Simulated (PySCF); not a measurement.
# FeI5 (-2): ligand-field states, part 2 of 2

PySCF 2.14.0. Atoms count from 0. The steps go on from the part before.

## (5) Ligand-field states: state-averaged CASSCF (apical angle at 105°) in water

Job settings and geometry (Å):

```
{"job": {"kind": "lf", "basis": {"metal": "x2c-TZVPall", "ligand": "x2c-SVPall"}, "nevpt": true, "solvent": "water", "reuse": true}, "charge": -2, "metal": "Fe", "open_shell": "d5"}
Fe     0.000000     0.000000     0.000000
I      0.000000     0.000000     2.645000
I      2.554874     0.000000    -0.684576
I     -2.554874     0.000000    -0.684576
I      0.000000     2.554874    -0.684576
I     -0.000000    -2.554874    -0.684576
```

Method: state-averaged CASSCF of the metal d shell, SC-NEVPT2 on the averaged canonical orbitals, state-interaction spin-orbit coupling.

Log:

```text
basis functions 228, electrons 293, active (5e, 5o)
start from the orbitals of the previous structure
stage 1: DIIS on the effective Fock matrix, level shift 0.30
cycle   1  E = -36827.4785294556  dE = -3.683e+04  max|g| = 3.301e+00
cycle   2  E = -36831.1719463313  dE = -3.693e+00  max|g| = 5.452e-01
cycle   3  E = -36831.7843281638  dE = -6.124e-01  max|g| = 2.745e-01
cycle   4  E = -36831.4766178125  dE =  3.077e-01  max|g| = 4.059e-01
cycle   5  E = -36830.8685998197  dE =  6.080e-01  max|g| = 8.988e-01
cycle   6  E = -36830.5678878573  dE =  3.007e-01  max|g| = 9.947e-01
cycle   7  E = -36829.1664799448  dE =  1.401e+00  max|g| = 1.670e+00
cycle   8  E = -36828.1207388477  dE =  1.046e+00  max|g| = 2.128e+00
cycle   9  E = -36828.2318154336  dE = -1.111e-01  max|g| = 2.010e+00
cycle  10  E = -36828.6041765850  dE = -3.724e-01  max|g| = 1.766e+00
cycle  11  E = -36829.2697082657  dE = -6.655e-01  max|g| = 1.628e+00
cycle  12  E = -36829.8519153625  dE = -5.822e-01  max|g| = 1.478e+00
cycle  13  E = -36830.1393235227  dE = -2.874e-01  max|g| = 1.375e+00
cycle  14  E = -36830.5295527092  dE = -3.902e-01  max|g| = 1.199e+00
cycle  15  E = -36831.1519196794  dE = -6.224e-01  max|g| = 7.600e-01
stage 2: quasi-Newton rotations from the point of smallest gradient
cycle  17  E = -36831.8729050954  dE = -8.858e-02  max|g| = 3.682e-01
cycle  18  E = -36831.9508030454  dE = -7.790e-02  max|g| = 1.231e-01
cycle  19  E = -36831.9862534902  dE = -3.545e-02  max|g| = 8.689e-02
cycle  20  E = -36831.9926289960  dE = -6.376e-03  max|g| = 1.056e-02
cycle  21  E = -36831.9929489768  dE = -3.200e-04  max|g| = 2.024e-03
cycle  22  E = -36831.9929751669  dE = -2.619e-05  max|g| = 7.694e-04
cycle  23  E = -36831.9929784405  dE = -3.274e-06  max|g| = 3.791e-04
cycle  24  E = -36831.9929787724  dE = -3.319e-07  max|g| = 8.879e-05
cycle  25  E = -36831.9929788075  dE = -3.511e-08  max|g| = 4.470e-05
cycle  26  E = -36831.9929788120  dE = -4.555e-09  max|g| = 1.409e-05
cycle  27  E = -36831.9929788126  dE = -5.384e-10  max|g| = 4.544e-06
converged average energy = -36831.9929788126

 mult deg   label        CASSCF/cm-1   NEVPT2/cm-1
   6   1   6A1                 0.0           0.0
   4   1   4A2             21865.4        3908.9
   4   2   4E              24082.8       10683.9
   2   2   2E              35736.2       15904.9
   4   1   4B1             26351.8       17484.7
   2   1   2B2             35966.2       18182.4
   2   1   2A2             35917.8       18471.8
   2   1   2B2             37596.9       20227.2
   2   1   2B1             37811.9       22205.1
   4   1   4A1             27502.1       23896.3
   4   2   4E              29591.4       25315.6
   4   1   4A1             29434.2       26746.8
   4   1   4B2             30408.4       26878.6
   2   2   2E              38434.6       27189.9
   2   2   2E              41000.0       28811.2
   2   1   2A1             39272.7       29034.0
   4   1   4B1             34734.7       29329.2
   2   2   2E              41450.4       29944.3
   4   1   4B2             37674.4       31245.0
   4   2   4E              35768.0       31317.0
   4   1   4A1             36656.0       31935.3
   4   2   4E              37724.1       33577.4
   2   1   2A2             45183.2       33853.5
   2   1   2A1             44570.5       35808.6
   2   2   2E              46796.1       36211.5
   2   1   2A1             41746.8       36453.1
   2   1   2B2             43257.7       36821.8
   2   1   2B1             42300.4       37953.9
   2   2   2E              47422.6       38921.2
   2   1   2B1             47624.5       39140.8
   2   1   2A1             50795.3       40084.5
   2   1   2B1             48681.2       40333.0
   2   1   2A1             52283.5       42964.2
   2   1   2A2             51618.6       43114.7
   2   1   2B2             51565.3       43435.9
   4   1   4A2             43252.0       43897.2
   2   2   2E              55939.7       44621.4
   4   2   4E              52229.7       45099.1
   2   1   2B1             50988.4       45258.6
   4   1   4B2             51867.7       45673.6
   2   2   2E              51906.7       45691.6
   4   1   4B1             50556.1       46055.4
   2   2   2E              52662.5       47177.5
   2   1   2B2             54659.3       48248.0
   4   1   4A2             53078.2       48967.7
   2   1   2B1             57694.3       49340.5
   2   2   2E              55647.6       50892.7
   2   1   2A2             55540.5       51628.5
   4   2   4E              54605.8       52339.0
   2   1   2A2             59459.5       52604.2
   2   1   2A1             61672.1       53469.1
   2   1   2A1             59696.3       53890.3
   2   2   2E              59048.3       55699.4
   2   1   2B2             60748.9       56241.9
   2   2   2E              61642.3       56781.3
   2   1   2B1             61067.9       59429.6
   2   1   2B2             62646.8       60482.3
   2   1   2B2             72334.1       61649.9
   2   1   2A1             73798.6       62371.5
   2   1   2A1             77369.7       62495.9

spin-orbit levels / cm-1
      0.00  x2  6A1 1.00
      3.93  x2  6A1 1.00
     11.76  x2  6A1 1.00
   3931.39  x2  4A2 1.00
   3932.05  x2  4A2 0.99
  10546.07  x2  4E 1.00
  10652.11  x2  4E 1.00
  10750.67  x2  4E 1.00
  10846.44  x2  4E 1.00
  15788.54  x2  2E 0.99
  16018.73  x2  2E 0.99
  17480.61  x2  4B1 0.98
  17496.58  x2  4B1 1.00
  18248.01  x2  2B2 0.97
  18493.08  x2  2A2 0.99
  20260.50  x2  2B2 0.99
  22222.21  x2  2B1 1.00
  23900.47  x2  4A1 1.00
  23904.29  x2  4A1 1.00
  25243.14  x2  4E 1.00
  25291.79  x2  4E 0.99
  25348.16  x2  4E 0.99
  25412.70  x2  4E 1.00
  26749.32  x2  4A1 0.98
  26761.55  x2  4A1 0.99
  26891.77  x2  4B2 1.00
  26904.50  x2  4B2 1.00
  27193.79  x2  2E 0.97
  27232.28  x2  2E 0.97
  28714.43  x2  2E 0.93 4B1 0.05
```

It took 81 s on 1 thread of Arm Neoverse V1, shared host; peak memory 0.8 GiB.

Warnings kept with the result: strongly covalent, metal-shell active space is small for this complex.

Key values:

| quantity | value |
| --- | --- |
| spin-orbit constant ζ | 263 cm⁻¹ |

Powder susceptibility:

```csv
T (K),χT (cm³ K/mol),μ(eff)
2,3.588,5.36
20,4.351,5.90
100,4.378,5.92
300,4.380,5.92
```

## (6) Ligand-field states: state-averaged CASSCF (apical angle at 110°) in water

Job settings and geometry (Å):

```
{"job": {"kind": "lf", "basis": {"metal": "x2c-TZVPall", "ligand": "x2c-SVPall"}, "nevpt": true, "solvent": "water", "reuse": true}, "charge": -2, "metal": "Fe", "open_shell": "d5"}
Fe     0.000000     0.000000     0.000000
I      0.000000     0.000000     2.645000
I      2.485487     0.000000    -0.904643
I     -2.485487     0.000000    -0.904643
I      0.000000     2.485487    -0.904643
I     -0.000000    -2.485487    -0.904643
```

Level: state-averaged CASSCF of the metal d shell, SC-NEVPT2 on the averaged canonical orbitals, state-interaction spin-orbit coupling.

Log:

```text
basis functions 228, electrons 293, active (5e, 5o)
start from the orbitals of the previous structure
stage 1: DIIS on the effective Fock matrix, level shift 0.30
cycle   1  E = -36830.1347065884  dE = -3.683e+04  max|g| = 1.436e+00
cycle   2  E = -36830.9780601818  dE = -8.434e-01  max|g| = 9.037e-01
cycle   3  E = -36830.8246866124  dE =  1.534e-01  max|g| = 1.578e+00
cycle   4  E = -36831.7137660011  dE = -8.891e-01  max|g| = 4.551e-01
cycle   5  E = -36831.3025750887  dE =  4.112e-01  max|g| = 6.367e-01
cycle   6  E = -36828.1623252937  dE =  3.140e+00  max|g| = 1.858e+00
cycle   7  E = -36826.6414972958  dE =  1.521e+00  max|g| = 2.509e+00
cycle   8  E = -36826.4657432649  dE =  1.758e-01  max|g| = 2.655e+00
cycle   9  E = -36826.6462168794  dE = -1.805e-01  max|g| = 2.611e+00
cycle  10  E = -36826.8617383607  dE = -2.155e-01  max|g| = 2.529e+00
cycle  11  E = -36827.4409128437  dE = -5.792e-01  max|g| = 2.310e+00
cycle  12  E = -36827.7590062635  dE = -3.181e-01  max|g| = 2.165e+00
cycle  13  E = -36827.8816702546  dE = -1.227e-01  max|g| = 2.092e+00
cycle  14  E = -36828.3554242428  dE = -4.738e-01  max|g| = 1.934e+00
cycle  15  E = -36829.2880970396  dE = -9.327e-01  max|g| = 1.556e+00
stage 2: quasi-Newton rotations from the point of smallest gradient
cycle  17  E = -36831.8935137211  dE = -1.797e-01  max|g| = 1.824e-01
cycle  18  E = -36831.9642551926  dE = -7.074e-02  max|g| = 1.373e-01
cycle  20  E = -36831.9749168712  dE = -1.066e-02  max|g| = 6.736e-02
cycle  21  E = -36831.9772718043  dE = -2.355e-03  max|g| = 1.141e-02
cycle  22  E = -36831.9775914185  dE = -3.196e-04  max|g| = 7.058e-03
cycle  23  E = -36831.9776552780  dE = -6.386e-05  max|g| = 3.038e-03
cycle  24  E = -36831.9776642774  dE = -8.999e-06  max|g| = 9.587e-04
cycle  25  E = -36831.9776675269  dE = -3.250e-06  max|g| = 5.071e-04
cycle  26  E = -36831.9776677529  dE = -2.260e-07  max|g| = 3.361e-04
cycle  27  E = -36831.9776680488  dE = -2.959e-07  max|g| = 6.277e-05
cycle  28  E = -36831.9776680589  dE = -1.003e-08  max|g| = 3.087e-05
cycle  29  E = -36831.9776680633  dE = -4.395e-09  max|g| = 1.032e-05
cycle  30  E = -36831.9776680635  dE = -2.765e-10  max|g| = 4.824e-06
converged average energy = -36831.9776680635

 mult deg   label        CASSCF/cm-1   NEVPT2/cm-1
   6   1   6A1                 0.0           0.0
   4   1   4A2             22122.5        3048.2
   4   2   4E              24382.0       11324.5
   4   1   4B1             26418.4       16490.3
   2   2   2E              36180.0       17208.7
   2   1   2A2             36165.8       17632.9
   2   1   2B2             37655.2       19577.8
   2   1   2B2             36548.6       21015.9
   2   1   2B1             37848.8       21405.9
   4   1   4A1             27309.6       23554.5
   2   2   2E              41002.3       25061.7
   4   2   4E              29694.1       26375.1
   4   1   4A1             29383.3       26724.0
   4   1   4B2             30248.5       26959.0
   2   2   2E              38582.3       27219.7
   2   1   2A1             39154.7       28296.0
   4   1   4B1             34361.8       28550.8
   4   1   4B2             37532.7       31334.6
   4   2   4E              35541.6       31585.1
   4   2   4E              37134.8       31706.0
   4   1   4A1             36602.6       31845.4
   2   1   2A2             44932.9       32532.6
   2   2   2E              41386.3       32912.3
   2   1   2A1             44347.9       35422.1
   2   1   2B2             42960.8       36061.6
   2   1   2A1             41632.5       36323.3
   2   2   2E              46733.8       36577.9
   2   1   2B1             42060.7       37342.6
   2   1   2B1             47152.2       38094.5
   2   2   2E              47427.4       38835.8
   2   1   2A1             50797.0       40093.0
   2   1   2B1             49090.2       41428.9
   2   1   2A1             52092.2       42532.6
   2   1   2A2             51435.3       43325.4
   2   1   2B2             51429.5       43406.5
   4   1   4A2             43006.2       43470.0
   2   2   2E              55910.8       44504.1
   4   2   4E              51827.3       44819.4
   2   2   2E              51394.7       44947.6
   4   1   4B2             51948.1       45493.8
   2   1   2B1             50890.2       45568.3
   2   2   2E              52718.6       46516.0
   2   1   2B1             56697.2       46530.0
   4   1   4B1             50988.0       47028.0
   2   1   2B2             54384.4       48119.3
   4   1   4A2             52593.2       48801.5
   2   2   2E              55006.1       49634.8
   4   2   4E              53431.0       50441.6
   2   1   2A2             55180.8       51004.8
   2   1   2A2             59145.2       52014.2
   2   1   2A1             61324.1       52335.8
   2   1   2A1             59665.2       54722.3
   2   2   2E              60967.8       56379.1
   2   1   2B2             60462.4       56492.5
   2   2   2E              59359.9       56666.6
   2   1   2B2             60889.4       57714.7
   2   1   2B1             60770.5       59346.7
   2   1   2B2             72022.2       61002.6
   2   1   2A1             73247.3       61755.5
   2   1   2A2             61505.7       62921.8

spin-orbit levels / cm-1
      0.00  x2  6A1 0.99
      6.55  x2  6A1 0.99
     19.64  x2  6A1 1.00
   3083.74  x2  4A2 0.99
   3087.15  x2  4A2 0.99
  11183.58  x2  4E 1.00
  11294.84  x2  4E 1.00
  11400.10  x2  4E 1.00
  11503.23  x2  4E 1.00
  16504.22  x2  4B1 0.99
  16509.57  x2  4B1 1.00
  17124.65  x2  2E 0.99
  17263.29  x2  2E 0.86 2A2 0.13
  17709.66  x2  2A2 0.86 2E 0.13
  19617.94  x2  2B2 0.99
  21060.48  x2  2B2 0.99
  21430.07  x2  2B1 0.99
  23561.25  x2  4A1 0.99
  23567.35  x2  4A1 1.00
  24984.58  x2  2E 0.99
  25174.61  x2  2E 0.97
  26332.48  x2  4E 1.00
  26365.80  x2  4E 0.97
  26394.70  x2  4E 0.97 2E 0.03
  26450.54  x2  4E 1.00
  26738.28  x2  4A1 0.99
  26744.56  x2  4A1 0.99
  26980.63  x2  4B2 1.00
  26991.30  x2  4B2 1.00
  27260.64  x2  2E 0.94 4E 0.03
```

Wall time 88 s (1 thread of Arm Neoverse V1, shared host); peak memory 0.8 GiB.

Warnings kept with the result: strongly covalent, metal-shell active space is small for this complex.

From this job:

```csv
quantity,value
spin-orbit constant ζ,264 cm⁻¹
```

Powder susceptibility:

```csv
T (K),χT (cm³ K/mol),μ(eff)
2,3.196,5.05
20,4.301,5.86
100,4.370,5.91
300,4.374,5.91
```

## (7) The runs side by side

From the NEVPT2 states (cm⁻¹; the spread is that of the fitted one-electron ligand-field levels):

```
step              setting  ground state   next state  orbital spread  Racah B    ζ  μ(eff), 300 K
   2             as given           6A1  4A2 at 4250           15596      888  264           5.92
   3   apical angle at 90           6A1  4A2 at 4031           17066      895  268           5.92
   4   apical angle at 95           6A1  4A2 at 4257           16357      895  265           5.92
   5  apical angle at 105           6A1  4A2 at 3909           15425      878  263           5.92
   6  apical angle at 110           6A1  4A2 at 3048           15454      863  264           5.91
```

## (8) Results

What follows sums up all 2 parts.

| quantity | value |
| --- | --- |
| spin-orbit constant ζ (step 2, state-averaged CASSCF in water) | 264 cm⁻¹ |
| ground multiplicity, μ(eff) at 300 K (step 2, 5 donors at 2.65 Å) | 6, 5.92 μB |
| ground multiplicity, μ(eff) at 300 K (step 3, 5 donors at 2.65 Å) | 6, 5.92 μB |
| ground multiplicity, μ(eff) at 300 K (step 4, 5 donors at 2.65 Å) | 6, 5.92 μB |
| ground multiplicity, μ(eff) at 300 K (step 5, 5 donors at 2.65 Å) | 6, 5.92 μB |
| ground multiplicity, μ(eff) at 300 K (step 6, 5 donors at 2.64 to 2.65 Å) | 6, 5.91 μB |

In step 2 ζ is 57 % of the free ion's 466 cm⁻¹: an effective value, diluted by mixing with the ligands. In step 2, χT goes from 3.85 at 2 K to 4.38 cm³ K/mol at 300 K, as higher levels fill or mix in. The spread of the ligand-field levels runs from 15425 cm⁻¹ (apical angle at 105) to 17066 cm⁻¹ (apical angle at 90); μ(eff) at 300 K: 5.91 to 5.92 μB. The bonding is strongly covalent, and an active space of the metal's shell alone is small for it, so these values are rough.
